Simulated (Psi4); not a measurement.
# RbI (SMILES [Rb][I]) at PBE/def2-TZVPP (core potential)

Aim: the vertical singlet–triplet gap of RbI at PBE/def2-TZVPP (core potential), from 2 runs. 

The results are computed with Psi4 1.11.

4 further runs of the same task are left out: 4 that didn't finish.

## (1) The system as given

RbI has 2 atoms, charge 0, and is taken as a singlet. SMILES: `[Rb][I]`. The bond length is the measured one.

Bond lengths: Rb1–I2 3.177 Å.

## (2) Energy and forces at PBE/def2-TZVPP (core potential)

input.in reads:

```
memory 1600 mb

molecule m {
  Rb     0.000000     0.000000     0.000000
  I      0.000000     0.000000     3.176879
  symmetry c1
}

set puream true
set e_convergence 1e-09
set d_convergence 1e-08
set scf_type pk
set dft_radial_points 99
set dft_spherical_points 590

e, wfn = gradient("pbe/def2-TZVPP", return_wfn=True)
oeprop(wfn, "MAYER_INDICES", "DIPOLE", "WIBERG_LOWDIN_INDICES", title="PBE")
```

The run is started by

```
$ psi4 input.in input.out -n 1
```

input.out (excerpt; [...] marks lines left out):

```text
[...]
    !!!  WARNING: ECP capability is in beta. Please check occupations closely.  !!!
[...]
  Running in c1 symmetry.
[...]
  Nuclear repulsion =   37.478566983744109
[...]
  Multiplicity = 1
[...]
  Nalpha       = 17
  Nbeta        = 17
[...]
    Number of basis functions: 90
[...]
   @RKS iter   1:  -321.43444516150720   -2.30736e+00   1.07413e-02 DIIS/ADIIS
[...]
   @RKS iter  11:  -321.86979903319366   -4.57590e-11   7.71681e-09 DIIS
[...]
    Orbital Energies [Eh]
    ---------------------
    Doubly Occupied:
       1A     -6.508272     2A     -4.569085     3A     -4.567962
       4A     -4.567962     5A     -1.707180     6A     -1.706676
       7A     -1.706676     8A     -1.705625     9A     -1.705623
      10A     -1.205978    11A     -0.609599    12A     -0.609599
      13A     -0.608565    14A     -0.526930    15A     -0.172344
      16A     -0.161690    17A     -0.161690
[...]
  @RKS Final Energy:  -321.86979903319366
   => Energetics <=
    Nuclear Repulsion Energy =             37.4785669837441091
    One-Electron Energy =                -634.9531036489472626
    Two-Electron Energy =                 301.6090233390015669
    DFT Exchange-Correlation Energy =     -26.0042857069921176
    Empirical Dispersion Energy =           0.0000000000000000
    VV10 Nonlocal Energy =                  0.0000000000000000
    Total Energy =                       -321.8697990331936580
[...]
  -Total Gradient:
     Atom            X                  Y                   Z
    ------   -----------------  -----------------  -----------------
       1       -0.000000000059    -0.000000000483     0.004317314691
       2        0.000000000059     0.000000000483    -0.004335645771
[...]
 Multipole Moments:
 ------------------------------------------------------------------------------------
     Multipole            Electronic (a.u.)      Nuclear  (a.u.)        Total (a.u.)
 ------------------------------------------------------------------------------------
 L = 1.  Multiply by 2.5417464519 to convert [e a0] to [Debye]
 Dipole X            :         -0.0000000            0.0000000           -0.0000000
 Dipole Y            :         -0.0000001            0.0000000           -0.0000001
 Dipole Z            :        -32.1405405           27.7943336           -4.3462069
 Magnitude           :                                                    4.3462069
[...]
```

It took 17 s on 1 thread of Intel Xeon Platinum 8259CL at 2.50GHz (Skylake/Cascade Lake), shared host; peak memory 0.56 GiB.

## (3) The triplet: a single-point energy at UPBE/def2-TZVPP (core potential)

run.py reads:

```python
import psi4

psi4.set_memory('1600 MB')
psi4.set_num_threads(1)
psi4.set_output_file('irb.out', False)

geom = psi4.geometry("""
0 3
Rb     0.000000     0.000000     0.000000
I      0.000000     0.000000     3.176879
symmetry c1
""")

options = {'basis': 'def2-TZVPP', 'reference': 'uks', 'puream': True, 'e_convergence': 1e-09, 'd_convergence': 1e-08, 'scf_type': 'pk', 'dft_radial_points': 99, 'dft_spherical_points': 590, 'maxiter': 100}
psi4.set_options(options)

e, wfn = psi4.energy('pbe', molecule=geom, return_wfn=True)
psi4.oeprop(wfn, 'MAYER_INDICES', 'WIBERG_LOWDIN_INDICES', 'DIPOLE')
print(f'pbe energy: {e:.10f} Eh')
for k, v in sorted(psi4.core.scalar_variables().items()):
    print(f'{k:45s} {v:18.10f}')
```

The run is started by

```
$ python run.py
```

irb.out (excerpt; [...] marks lines left out):

```text
[...]
    !!!  WARNING: ECP capability is in beta. Please check occupations closely.  !!!
[...]
  Running in c1 symmetry.
[...]
  Nuclear repulsion =   37.478566983744109
[...]
  Multiplicity = 3
[...]
  Nalpha       = 18
  Nbeta        = 16
[...]
    Number of basis functions: 90
[...]
   @UKS iter   1:  -321.49221971529198   -2.36514e+00   8.66952e-03 DIIS/ADIIS
[...]
   @UKS iter  14:  -321.73351990527908   -8.52651e-13   2.53133e-09 DIIS
[...]
   @S^2 Observed:                2.002317260E+00
[...]
    Orbital Energies [Eh]
    ---------------------
    Alpha Occupied:
       1A     -6.664466     2A     -4.737470     3A     -4.718246
       4A     -4.717955     5A     -1.874012     6A     -1.868770
       7A     -1.868352     8A     -1.852507     9A     -1.852408
      10A     -1.183308    11A     -0.686681    12A     -0.586988
      13A     -0.586514    14A     -0.586071    15A     -0.325963
      16A     -0.290806    17A     -0.286227    18A     -0.082037
    Alpha Virtual:
      19A     -0.035887    20A     -0.032681    21A     -0.032020
      22A     -0.005206    23A     -0.005090    24A     -0.002840
      25A     -0.000274    26A      0.002906    27A      0.009511
[...]
  @UKS Final Energy:  -321.73351990527908
   => Energetics <=
    Nuclear Repulsion Energy =             37.4785669837441091
    One-Electron Energy =                -631.3249247325793476
    Two-Electron Energy =                 298.0046794113893611
    DFT Exchange-Correlation Energy =     -25.8918415678332146
    Empirical Dispersion Energy =           0.0000000000000000
    VV10 Nonlocal Energy =                  0.0000000000000000
    Total Energy =                       -321.7335199052790813
[...]
 Multipole Moments:
 ------------------------------------------------------------------------------------
     Multipole            Electronic (a.u.)      Nuclear  (a.u.)        Total (a.u.)
 ------------------------------------------------------------------------------------
 L = 1.  Multiply by 2.5417464519 to convert [e a0] to [Debye]
 Dipole X            :          0.0000004            0.0000000            0.0000004
 Dipole Y            :          0.0000005            0.0000000            0.0000005
 Dipole Z            :        -27.0973200           27.7943336            0.6970136
 Magnitude           :                                                    0.6970136
[...]
```

The script printed:

```text
pbe energy: -321.7335199053 Eh
CURRENT ENERGY                                   -321.7335199053
CURRENT REFERENCE ENERGY                         -321.7335199053
DD SOLVATION ENERGY                                 0.0000000000
DFT FUNCTIONAL TOTAL ENERGY                      -321.7335199053
DFT TOTAL ENERGY                                 -321.7335199053
DFT VV10 ENERGY                                     0.0000000000
DFT XC ENERGY                                     -25.8918415678
GRID ELECTRONS ALPHA                               17.9999990935
GRID ELECTRONS BETA                                15.9999991967
GRID ELECTRONS TOTAL                               33.9999982902
NUCLEAR REPULSION ENERGY                           37.4785669837
ONE-ELECTRON ENERGY                              -631.3249247326
PCM POLARIZATION ENERGY                             0.0000000000
PE ENERGY                                           0.0000000000
SCF ITERATION ENERGY                             -321.7335199053
SCF ITERATIONS                                     14.0000000000
SCF TOTAL ENERGY                                 -321.7335199053
TWO-ELECTRON ENERGY                               298.0046794114
XC GRID RADIAL POINTS                              99.0000000000
XC GRID SPHERICAL POINTS                          590.0000000000
XC GRID TOTAL POINTS                           112694.0000000000
```

Wall time 13 s (1 thread of Intel Xeon Platinum 8259CL at 2.50GHz (Skylake/Cascade Lake), shared host); peak memory 0.56 GiB.

## (4) Summary of results

At PBE/def2-TZVPP (core potential):

| quantity | value |
| --- | --- |
| singlet: total energy | -321.86980 Eh |
| singlet: dipole moment | 11.05 D |
| singlet: HOMO energy | -4.40 eV |
| singlet: LUMO energy | -2.01 eV |
| singlet: HOMO–LUMO gap | 2.39 eV |
| singlet: largest force on an atom | 0.223 eV/Å |
| triplet: total energy | -321.73352 Eh |
| triplet: dipole moment | 1.77 D |
| triplet: HOMO energy (highest over α and β) | -2.23 eV |
| triplet: ⟨S²⟩ | 2.002 |
| vertical energy of the triplet above the singlet | 3.708 eV |

In words: At this shape the triplet lies 3.71 eV (358 kJ/mol) above the singlet.
